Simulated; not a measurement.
# SnH2: which structure is lowest, part 4 of 4

Aim: relax 2 candidate structures of SnH2 by the same steps and rank them by energy.

DFT PBE, scalar-relativistic, plane waves, PAW. Earlier steps stand in the parts before.

### 11 The relaxation (candidate B)

File input.yaml:

```yaml
crystal:
  lattice:
    - [3.8978116051, 0.0, 0.0]
    - [-1.9489058025, 3.3756038692, 0.0]
    - [0.0, 0.0, 2.7952137677]
  atoms:
    - { symbol: Sn, position: [0.0, 0.0, 0.0] }
    - { symbol: H, position: [0.3333333333, 0.6666666667, 0.4783] }
    - { symbol: H, position: [0.6666666667, 0.3333333333, 0.5217] }
basis:
  ecutwfc: 420
kpoints:
  mp_grid: { grid: [12, 12, 16] }
hamiltonian:
  xc: pbe
scf:
  occupations: { method: gaussian, width: 0.1 }
output:
  forces: true
  stress: true
  eigenvalues: true
relax:
  adjacent_minimum: "off"
  f_tol: 0.01
  max_steps: 80
  cell: { stress_tol: 0.05 }
```

Launch:

```sh
dft run input.yaml --threads 1 --pin off --max-ram 2560MiB --backend cpu --events-out ev --progress --plain --runs-dir out
```

The log of the run:

```text
Warning: RAYON_NUM_THREADS=1 ignored (pool sized by the plan → 1); use --threads N
Engine: dft, x86_64-unknown-linux-gnu
Pseudopotentials: kind: paw
Pseudopotential: Sn, paw, valence charge 14, recommended cutoff 420 eV (normal), Sn.paw
Pseudopotential: H, paw, valence charge 1, recommended cutoff 420 eV (normal), H.paw
Functional definition: PBE
  parameter kappa = 0.804
  parameter beta = 0.06672455060314922
  exchange = pbe_x(kappa = kappa, mu = beta*pi^2/3)
  correlation = pbe_c(beta = beta)
Crystal: 3 atoms, lattice volume = 36.778 Å³
Basis set: ecut = 420 eV, 705 PW (Γ), exchange–correlation on 54×54×40 points (8 copies of the dense FFT grid, shifted against one another)
Bands: 12, of which v1, the nominal top of the filled ones, is band 8 counted from 1 (7 counted from 0)
Symmetry: 12 space group operations
Space group: P-3m1 (ITA 164), of the structure as read, at distance tolerance 3.3e-5 Å
k-points: 255 of 2304
Non-local potential: Sn, projectors of the file, l = 0: 2, l = 1: 2, l = 2: 2, l = 3: 2
Non-local potential: H, projectors of the file, l = 0: 2, l = 1: 1
PAW form: soft (Blöchl's): semilocal exchange-correlation on the pseudo side does not see the compensation charge
PAW one-centre angular grid: Sn, 590 points (default); XC on 64 Gauss nodes
PAW one-centre angular grid: H, 110 points (default); XC on 64 Gauss nodes
Initial density: superposition of atomic densities (neutral atoms: chi_scale 0, normalization atom), corrected by the library's trained network
Initial wavefunctions: pseudopotential atomic-orbital guess
Functional: x = pbe(κ = 0.804, μ = 0.2195149727645171), c = pbe(β = 0.06672455060314922)
SCF iter   1: F=—  HF=-6053.326358 eV  |F-HF|=—  |Δ(HF+E_count)|=         —  Δρ=2.21e-3  dr2=1.88e-3  ethr=1.77e-3  ⟨swp⟩=5.2  Hψ=17834  notcnv=0
preconditioner: auto → none  [metal: Δε(μ)=0.062 eV  Ē_g=20.286 eV  σ=0.100 eV  W_gap=0.32  n_scr=8 (ndim 8)  ℏωp=24.5 eV  f_vac=0.000  D(μ)=0.67/eV (n_scr^D=0)  sad-step TF]
SCF iter   2: F=—  HF=-6053.325756 eV  |F-HF|=—  |Δ(HF+E_count)|=   6.02e-4  Δρ=1.64e-3  dr2=1.08e-3  ethr=1.17e-5  ⟨swp⟩=1.8  Hψ=5456  notcnv=0
SCF iter   3: F=—  HF=-6053.325663 eV  |F-HF|=—  |Δ(HF+E_count)|=   9.31e-5  Δρ=7.54e-4  dr2=1.44e-4  ethr=6.73e-6  ⟨swp⟩=2.1  Hψ=4992  notcnv=0
SCF iter   4: F=—  HF=-6053.325575 eV  |F-HF|=—  |Δ(HF+E_count)|=   8.85e-5  Δρ=2.02e-4  dr2=1.01e-5  ethr=9.00e-7  ⟨swp⟩=2.0  Hψ=4624  notcnv=0
SCF iter   5: F=—  HF=-6053.325573 eV  |F-HF|=—  |Δ(HF+E_count)|=   1.30e-6  Δρ=7.62e-5  dr2=1.99e-6  ethr=6.28e-8  ⟨swp⟩=2.0  Hψ=5038  notcnv=0
SCF iter   6: F=—  HF=-6053.325572 eV  |F-HF|=—  |Δ(HF+E_count)|=   7.88e-7  Δρ=3.06e-5  dr2=2.90e-7  ethr=1.24e-8  ⟨swp⟩=2.0  Hψ=5015  notcnv=0
SCF iter   7: F=-6053.325572 eV  HF=-6053.325572 eV  |F-HF|=2.57e-9  |Δ(HF+E_count)|=   1.56e-7  Δρ=3.07e-6  dr2=2.78e-9  ethr=6.25e-10  ⟨swp⟩=5.5  Hψ=14332  notcnv=0
SCF 1 converged in 7 iterations: F = -6053.325572 eV  dr2 = 2.78e-9
relax step   1: F+E_penalty+E_count = -6053.32557230 eV  Δ(F+E_penalty+E_count) = +0.000e0 eV  max|allowed force component| = 2.531e-1 eV/Å  Δτ_max = 0.0000 Å  P = -0.321 GPa  Ω = 36.778 Å³  (7 SCF iters, dr2 threshold 1.00e-7 eV, accepted)
Crystal: 3 atoms, lattice volume = 36.140 Å³
Basis set: ecut = 420 eV, 693 PW (Γ), exchange–correlation on 54×54×40 points (8 copies of the dense FFT grid, shifted against one another)
Initial density: handed on by an earlier stage of this run
Initial wavefunctions: those handed on with the density
iter 1 solved again at ethr=1.42e-4 eV; its pass at ethr=3.10e-3 eV (dr2=2.27e-2 eV) is discarded
SCF iter   1: F=—  HF=-6053.553389 eV  |F-HF|=—  |Δ(HF+E_count)|=         —  Δρ=7.73e-3  dr2=2.31e-2  ethr=1.42e-4  ⟨swp⟩=1.0  Hψ=24649  notcnv=0
preconditioner: auto → none  [metal: Δε(μ)=0.009 eV  Ē_g=20.251 eV  σ=0.100 eV  W_gap=0.05  n_scr=8 (ndim 8)  ℏωp=24.7 eV  f_vac=0.000  D(μ)=0.71/eV (n_scr^D=0)]
SCF iter   2: F=—  HF=-6053.549083 eV  |F-HF|=—  |Δ(HF+E_count)|=   4.31e-3  Δρ=3.44e-3  dr2=4.18e-3  ethr=1.42e-4  ⟨swp⟩=1.0  Hψ=3061  notcnv=0
SCF iter   3: F=—  HF=-6053.548519 eV  |F-HF|=—  |Δ(HF+E_count)|=   5.64e-4  Δρ=2.70e-4  dr2=2.39e-5  ethr=2.61e-5  ⟨swp⟩=1.1  Hψ=3109  notcnv=0
SCF iter   4: F=—  HF=-6053.548535 eV  |F-HF|=—  |Δ(HF+E_count)|=   1.61e-5  Δρ=5.75e-5  dr2=1.10e-6  ethr=1.49e-7  ⟨swp⟩=2.8  Hψ=5154  notcnv=0
iter 5 did not close the SCF: its close was put off for the readings that it lacked (scf_convergence_deferred on its scf_iter line)
SCF iter   5: F=-6053.548535 eV  HF=-6053.548535 eV  |F-HF|=3.77e-9  |Δ(HF+E_count)|=   1.53e-7  Δρ=1.61e-5  dr2=6.20e-8  ethr=6.88e-9  ⟨swp⟩=2.0  Hψ=4984  notcnv=0
SCF iter   6: F=-6053.548535 eV  HF=-6053.548535 eV  |F-HF|=1.25e-9  |Δ(HF+E_count)|=   1.72e-8  Δρ=3.53e-6  dr2=4.25e-9  ethr=3.87e-10  ⟨swp⟩=2.2  Hψ=11502  notcnv=0
the search or the solves at the SCF's close seem to have found levels that the self-consistency loop had missed (the run counts 1). By its estimate they hold under 1e-12 electrons; where the run keeps them, the occupations were computed again with them
SCF 2 converged in 6 iterations: F = -6053.548535 eV  dr2 = 4.25e-9
relax step   2: F+E_penalty+E_count = -6053.54853494 eV  Δ(F+E_penalty+E_count) = -2.230e-1 eV  max|allowed force component| = 6.076e-1 eV/Å  Δτ_max = 0.0896 Å  P = -1.686 GPa  Ω = 36.140 Å³  energy of the carried Pulay correction = +5.529e-4 eV  (6 SCF iters, dr2 threshold 3.00e-7 eV, accepted)
Crystal: 3 atoms, lattice volume = 34.824 Å³
Basis set: ecut = 420 eV, 669 PW (Γ), exchange–correlation on 54×54×40 points (8 copies of the dense FFT grid, shifted against one another)
iter 1 solved again at ethr=4.14e-4 eV; its pass at ethr=3.10e-3 eV (dr2=6.62e-2 eV) is discarded
SCF iter   1: F=—  HF=-6053.941464 eV  |F-HF|=—  |Δ(HF+E_count)|=         —  Δρ=1.40e-2  dr2=6.66e-2  ethr=4.14e-4  ⟨swp⟩=1.0  Hψ=23026  notcnv=0
preconditioner: auto → none  [metal: Δε(μ)=0.008 eV  Ē_g=20.389 eV  σ=0.100 eV  W_gap=0.04  n_scr=8 (ndim 8)  ℏωp=25.2 eV  f_vac=0.000  D(μ)=0.63/eV (n_scr^D=0)]
SCF iter   2: F=—  HF=-6053.928810 eV  |F-HF|=—  |Δ(HF+E_count)|=   1.27e-2  Δρ=6.02e-3  dr2=1.19e-2  ethr=4.14e-4  ⟨swp⟩=1.1  Hψ=3076  notcnv=0
SCF iter   3: F=—  HF=-6053.926882 eV  |F-HF|=—  |Δ(HF+E_count)|=   1.93e-3  Δρ=6.77e-4  dr2=1.75e-4  ethr=7.46e-5  ⟨swp⟩=1.0  Hψ=3064  notcnv=0
SCF iter   4: F=—  HF=-6053.926854 eV  |F-HF|=—  |Δ(HF+E_count)|=   2.79e-5  Δρ=1.90e-4  dr2=1.32e-5  ethr=1.09e-6  ⟨swp⟩=2.7  Hψ=5018  notcnv=0
SCF iter   5: F=—  HF=-6053.926851 eV  |F-HF|=—  |Δ(HF+E_count)|=   2.78e-6  Δρ=3.84e-5  dr2=3.56e-7  ethr=8.24e-8  ⟨swp⟩=2.7  Hψ=5134  notcnv=0
SCF iter   6: F=-6053.926851 eV  HF=-6053.926851 eV  |F-HF|=8.28e-11  |Δ(HF+E_count)|=   1.37e-7  Δρ=5.85e-6  dr2=6.94e-9  ethr=1.87e-9  ⟨swp⟩=5.2  Hψ=14205  notcnv=0
SCF 3 converged in 6 iterations: F = -6053.926851 eV  dr2 = 6.94e-9
relax step   3: F+E_penalty+E_count = -6053.92685129 eV  Δ(F+E_penalty+E_count) = -3.783e-1 eV  max|allowed force component| = 8.970e-1 eV/Å  Δτ_max = 0.1959 Å  P = -0.097 GPa  Ω = 34.824 Å³  energy of the carried Pulay correction = +1.725e-3 eV  (6 SCF iters, dr2 threshold 3.00e-7 eV, accepted)
[... from here on, the SCF cycles and remarks between the steps are left out ...]
relax step   4: F+E_penalty+E_count = -6054.28788321 eV  Δ(F+E_penalty+E_count) = -3.610e-1 eV  max|allowed force component| = 6.448e-1 eV/Å  Δτ_max = 0.1955 Å  P = +1.606 GPa  Ω = 34.280 Å³  energy of the carried Pulay correction = +2.222e-3 eV  (5 SCF iters, dr2 threshold 3.00e-7 eV, accepted)
relax step   5: F+E_penalty+E_count = -6054.48026672 eV  Δ(F+E_penalty+E_count) = -1.924e-1 eV  max|allowed force component| = 1.423e-1 eV/Å  Δτ_max = 0.1950 Å  P = +2.099 GPa  Ω = 35.060 Å³  energy of the carried Pulay correction = +1.512e-3 eV  (5 SCF iters, dr2 threshold 3.00e-7 eV, accepted)
relax step   6: F+E_penalty+E_count = -6054.50604130 eV  Δ(F+E_penalty+E_count) = -2.577e-2 eV  max|allowed force component| = 1.259e-2 eV/Å  Δτ_max = 0.0623 Å  P = +0.539 GPa  Ω = 36.816 Å³  energy of the carried Pulay correction = -3.260e-5 eV  (5 SCF iters, dr2 threshold 3.00e-7 eV, accepted)
relax step   7: F+E_penalty+E_count = -6054.42571873 eV  Δ(F+E_penalty+E_count) = +8.032e-2 eV  max|allowed force component| = 1.894e-2 eV/Å  Δτ_max = 0.0485 Å  P = -3.976 GPa  Ω = 39.425 Å³  energy of the carried Pulay correction = -2.196e-3 eV  (5 SCF iters, dr2 threshold 3.00e-7 eV, rejected (line search))
relax step   8: F+E_penalty+E_count = -6054.50653352 eV  Δ(F+E_penalty+E_count) = -4.922e-4 eV  max|allowed force component| = 2.233e-3 eV/Å  Δτ_max = 0.0009 Å  P = +0.012 GPa  Ω = 37.069 Å³  energy of the carried Pulay correction = -2.490e-4 eV  (7 SCF iters, accepted)
relax step   9: F+E_penalty+E_count = -6054.51182200 eV  Δ(F+E_penalty+E_count) = -5.288e-3 eV  max|allowed force component| = 1.878e-3 eV/Å  Δτ_max = 0.0000 Å  P = +0.125 GPa  Ω = 37.069 Å³  stress off target by 4.34e-1 GPa  SCF on the basis re-selected at this cell (its energy is not comparable with the rows above)  (5 SCF iters)
relax step  10: F+E_penalty+E_count = -6054.51205104 eV  Δ(F+E_penalty+E_count) = -2.290e-4 eV  max|allowed force component| = 3.370e-3 eV/Å  Δτ_max = 0.0025 Å  P = +0.029 GPa  Ω = 37.248 Å³  energy of the carried Pulay correction = -1.577e-4 eV  (4 SCF iters, dr2 threshold 3.00e-7 eV, accepted)
relax step  11: F+E_penalty+E_count = -6054.51202424 eV  Δ(F+E_penalty+E_count) = +2.680e-5 eV  max|allowed force component| = 7.874e-4 eV/Å  Δτ_max = 0.0017 Å  P = +0.002 GPa  Ω = 37.290 Å³  energy of the carried Pulay correction = -1.959e-4 eV  (4 SCF iters, dr2 threshold 7.32e-9 eV, accepted)
iter 1 solved again at ethr=1.88e-7 eV; its pass at ethr=3.10e-3 eV (dr2=3.01e-5 eV) is discarded
SCF iter   1: F=—  HF=-6054.512216 eV  |F-HF|=—  |Δ(HF+E_count)|=         —  Δρ=4.40e-5  dr2=3.37e-8  ethr=1.88e-7  ⟨swp⟩=2.7  Hψ=24343  notcnv=0
preconditioner: auto → none  [metal: Δε(μ)=0.075 eV  Ē_g=20.327 eV  σ=0.100 eV  W_gap=0.40  n_scr=8 (ndim 8)  ℏωp=24.3 eV  f_vac=0.000  D(μ)=0.24/eV (n_scr^D=0)]
SCF iter   2: F=—  HF=-6054.512222 eV  |F-HF|=—  |Δ(HF+E_count)|=   6.38e-6  Δρ=2.20e-5  dr2=7.82e-9  ethr=2.11e-10  ⟨swp⟩=2.0  Hψ=5092  notcnv=0
SCF iter   3: F=—  HF=-6054.512224 eV  |F-HF|=—  |Δ(HF+E_count)|=   1.85e-6  Δρ=3.61e-6  dr2=5.45e-10  ethr=4.89e-11  ⟨swp⟩=2.0  Hψ=3810  notcnv=0
SCF iter   4: F=-6054.512224 eV  HF=-6054.512224 eV  |F-HF|=2.73e-11  |Δ(HF+E_count)|=   4.43e-8  Δρ=1.79e-7  dr2=5.35e-12  ethr=1.00e-12  ⟨swp⟩=4.6  Hψ=14737  notcnv=0
SCF 12 converged in 4 iterations: F = -6054.512224 eV  dr2 = 5.35e-12
relax step  12: F+E_penalty+E_count = -6054.51222431 eV  Δ(F+E_penalty+E_count) = -2.001e-4 eV  max|allowed force component| = 7.962e-4 eV/Å  Δτ_max = 0.0000 Å  P = +0.001 GPa  Ω = 37.290 Å³  stress off target by 9.72e-3 GPa  SCF on the basis re-selected at this cell (its energy is not comparable with the rows above)  (4 SCF iters)
basis re-selected at this cell: Δ(F+E_penalty+E_count) = -2.001e-4 eV, ΔP = -0.001 GPa vs the last step (what re-selecting the basis moved, of the pressure what is left beyond the Pulay correction that the steps carried, after the strain that the cell walked since its last selection, with what the two solves' SCF thresholds leave and, on support functions, any second-order correction that the steps lacked; it is no measure of the basis error at this ecutwfc). This SCF's stress stands 9.72e-3 GPa from its target on what of the cell is left free (relax.cell.stress_tol is 5.00e-2 GPa) and its largest allowed force component is 7.96e-4 eV/Å (relax.f_tol is 1.00e-2 eV/Å): within both
SCF converged after 4 iterations
Free energy (F): -6054.512224 eV
Harris-Foulkes:  -6054.512224 eV  (|F-HF|=2.73e-11)
Internal energy: -6054.511049 eV  (E = F + TS)
E sigma→0 (E₀):  -6054.511637 eV
Entropy (-TS):   -0.001175 eV (-0.392 meV/atom)
Fermi energy:    7.679063 eV
--- Per-component energies (eV) ---
  E_band       = -118.991210
  E_kinetic    = 211.550781
  E_local      = -997.043496  (includes V_loc(G=0)·N_el)
  E_nonlocal   = -29.846429
  E_hartree    = 584.699113
  E_xc         = -400.086542
  E_vxc        = -118.582328  (∫ρ·V_xc dr)
  E_paw        = -4136.100018  (= ΣΔE_a)
  E_vpaw       = -354.465833  (= ΣTr[D̂ρ^β])
  E_aug_tail   = -0.002171  (compensation charges beyond the density's cutoff)
  E_ewald      = -1287.682287
  E_smearing   = -0.001175  (= −TS)
  E_closure    = 0.000000  (closes the sum)
  Σ components = -6054.512224   (vs F -6054.512224, Δ=0.00e0)
--- Forces (eV/Å), atoms counted from 1 ---
  atom   1  Sn    -0.00000000     0.00000000     0.00000000
  atom   2  H      0.00000000     0.00000000     0.00079616
  atom   3  H     -0.00000000    -0.00000000    -0.00079616
  max |Σ_I F_I| component: 2.89e-19 eV/Å
--- Stress (GPa, compression-positive) ---
       -0.003263       0.000000       0.000000
        0.000000      -0.003263       0.000000
        0.000000       0.000000       0.009724
  P = ⅓ Tr σ = 0.0011 GPa (0.011 kbar)
--- Band table (eV; the first three rows and the last of 255) ---
  k-point 0: bands = ["-13.8385", "-13.7351", "-13.7351", "-13.6503", "-13.6503", "-3.4406", "6.7113", "11.0492", "11.7047", "11.7047", "13.7195", "14.9755"]
  k-point 1: bands = ["-13.8316", "-13.7349", "-13.7349", "-13.6526", "-13.6526", "-3.3909", "6.5783", "11.0628", "11.7580", "11.7580", "12.9757", "15.9838"]
  k-point 2: bands = ["-13.8118", "-13.7340", "-13.7340", "-13.6590", "-13.6590", "-3.2425", "6.1747", "11.0797", "11.9150", "11.9150", "12.1688", "16.2184"]
  k-point 254: bands = ["-13.7418", "-13.7418", "-13.6984", "-13.6984", "-13.5929", "3.4367", "3.5811", "3.5811", "6.4009", "9.7298", "9.7298", "18.9078"]
--- Relaxed structure (10 steps of the walk, 9 accepted, 2 SCFs on fresh bases) ---
  F+E_penalty+E_count = -6054.51222431 eV   max|allowed force component| = 7.962e-4 eV/Å   (the final SCF, on the basis selected at the relaxed cell)
  cell:  # Å, volume = 37.2902 Å³
    - [3.6348923163561637, -2.692028125395696e-11, -1.8218239071308694e-28]
    - [-1.817446158154768, 3.1479090859987604, 2.130387514249876e-17]
    - [5.5797995493656105e-33, 1.764095771038672e-17, 3.2589747561473454]
  atoms:
    - { symbol: Sn, position: [1.4217012379938722e-34, 6.062028144416203e-35, -8.274732549485583e-19] }
    - { symbol: H, position: [0.33333333333333326, 0.6666666666666666, 0.21411931624726532] }
    - { symbol: H, position: [0.6666666666666665, 0.3333333333333333, 0.7858806837527347] }
```

It took 40 s on 1 thread of Intel Xeon 6975P-C (Granite Rapids), shared host; peak memory 0.46 GiB.

Relaxation path:

| step | E - E(step 1) (eV/cell) | largest force component (eV/Å) | pressure (GPa) | volume (Å³) |
| --- | --- | --- | --- | --- |
| 1 | 0.0000 | 0.2531 | -0.32 | 36.78 |
| 2 | -0.2230 | 0.6076 | -1.69 | 36.14 |
| 3 | -0.6013 | 0.8970 | -0.10 | 34.82 |
| 4 | -0.9623 | 0.6448 | 1.61 | 34.28 |
| 5 | -1.1547 | 0.1423 | 2.10 | 35.06 |
| 6 | -1.1805 | 0.0126 | 0.54 | 36.82 |
| 7 | -1.1001 | 0.0189 | -3.98 | 39.43 |
| 8 | -1.1810 | 0.0022 | 0.01 | 37.07 |
| 9 | -1.1863 | 0.0019 | 0.12 | 37.07 |
| 10 | -1.1865 | 0.0034 | 0.03 | 37.25 |
| 11 | -1.1865 | 0.0008 | 0.00 | 37.29 |
| 12 | -1.1867 | 0.0008 | 0.00 | 37.29 |

Step 1 is the start. Steps 9, 12 each repeat the geometry before them on a plane-wave basis chosen anew, so the energy can jump there without any move. Step 7 was tried and not accepted.

|  | before | after | change |
| --- | --- | --- | --- |
| a (Å) | 3.898 | 3.635 | -6.7 % |
| b (Å) | 3.898 | 3.635 | -6.7 % |
| c (Å) | 2.795 | 3.259 | +16.6 % |
| volume (Å³/atom) | 12.26 | 12.43 | +1.4 % |
| shortest distance (Å) | 2.254 | 2.212 | -1.9 % |
| space group (0.01 Å) | P-3m1 | P-3m1 | same |

Forces and stress were held to the start's 12 operations: a distortion of lower symmetry was not tested.

### 12 Changing settings: lower_state_search off, n_extra_bands 8

File input.yaml:

```yaml
crystal:
  lattice:
    - [3.6348923164, 0.0, 0.0]
    - [-1.8174461582, 3.147909086, 0.0]
    - [0.0, 0.0, 3.2589747561]
  atoms:
    - { symbol: Sn, position: [0.0, 0.0, 0.0] }
    - { symbol: H, position: [0.3333333333, 0.6666666667, 0.2141193162] }
    - { symbol: H, position: [0.6666666667, 0.3333333333, 0.7858806838] }
basis:
  ecutwfc: 420
kpoints:
  mp_grid: { grid: [12, 12, 16] }
hamiltonian:
  xc: pbe
scf:
  occupations: { method: gaussian, width: 0.1 }
  lower_state_search: "off"
  n_extra_bands: 8
output:
  forces: true
  eigenvalues: true
  stress: true
```

Launch:

```sh
dft run input.yaml --threads 1 --pin off --max-ram 2560MiB --backend cpu --events-out ev --progress --plain --runs-dir out
```

The log of the run, cut to the lines that bear on the results:

```text
Warning: RAYON_NUM_THREADS=1 ignored (pool sized by the plan → 1); use --threads N
scf.n_extra_bands = 8 over 8 filled bands (N_el = 16.0): the run solves 16 bands
[...]
[... 4 set-up lines as earlier in the session ...]
[...]
Crystal: 3 atoms, lattice volume = 37.290 Å³
[...]
  atom   3  H      0.00000000     0.00000000    -0.00078472
[...]
--- Stress (GPa, compression-positive) ---
       -0.003218      -0.000000       0.000000
        0.000000      -0.003218       0.000000
        0.000000       0.000000       0.009718
  P = ⅓ Tr σ = 0.0011 GPa (0.011 kbar)
--- Band table (eV; the first three rows and the last of 255) ---
  k-point 0: bands = ["-13.8382", "-13.7348", "-13.7348", "-13.6500", "-13.6500", "-3.4406", "6.7113", "11.0492", "11.7047", "11.7047", "13.7195", "14.9755", "16.0372", "16.0372", "24.2758", "25.0388"]
[...]
```

It took 3.8 s on 1 thread of Intel Xeon 6975P-C (Granite Rapids), shared host; peak memory 0.43 GiB.

```tsv
run	ending	energy change	pressure (GPa)	gap (eV)	force (eV/Å)	cycles	time
step 11	converged	0	0.0	0.00	0.00	-	40 s
variant	converged	0.0 meV/atom	0.0	0.00	0.00	7	3.8 s
```

The changed input (search for lower states and band count) leaves the energy the same to the digits printed.

### 13 Results

The summary covers parts 1 to 4.

Formation energies count from the elements, computed with the same settings in runs not shown here.

Rows marked E are candidates relaxed earlier by the same steps.

| candidate | start | space group at the end | atoms | volume (Å³/atom) | energy above the lowest (meV/atom) | gap on the mesh (eV) | formation energy (eV/atom) |
| --- | --- | --- | --- | --- | --- | --- | --- |
| B | YCd2 type (P-3m1, No. 164) | P-3m1 | 3 | 12.43 | 0.0 | 0.00 | +0.482 |
| E1 | cadmium chloride type (R-3m, No. 166) | Fm-3m | 3 | 13.00 | 41.7 | 0.00 | +0.523 |
| A | MgGa2 type (P6_3/mmc, No. 194) | P6_3/mmc | 6 | 14.14 | 75.0 | 0.00 | +0.557 |

B (P-3m1) is lowest, 42 meV/atom under E1. Other structures, not tried here, may lie lower. The lowest formation energy here, +0.48 eV/atom, is positive, so the elements lie lower than the structures tried; another structure of the compound can lie lower.
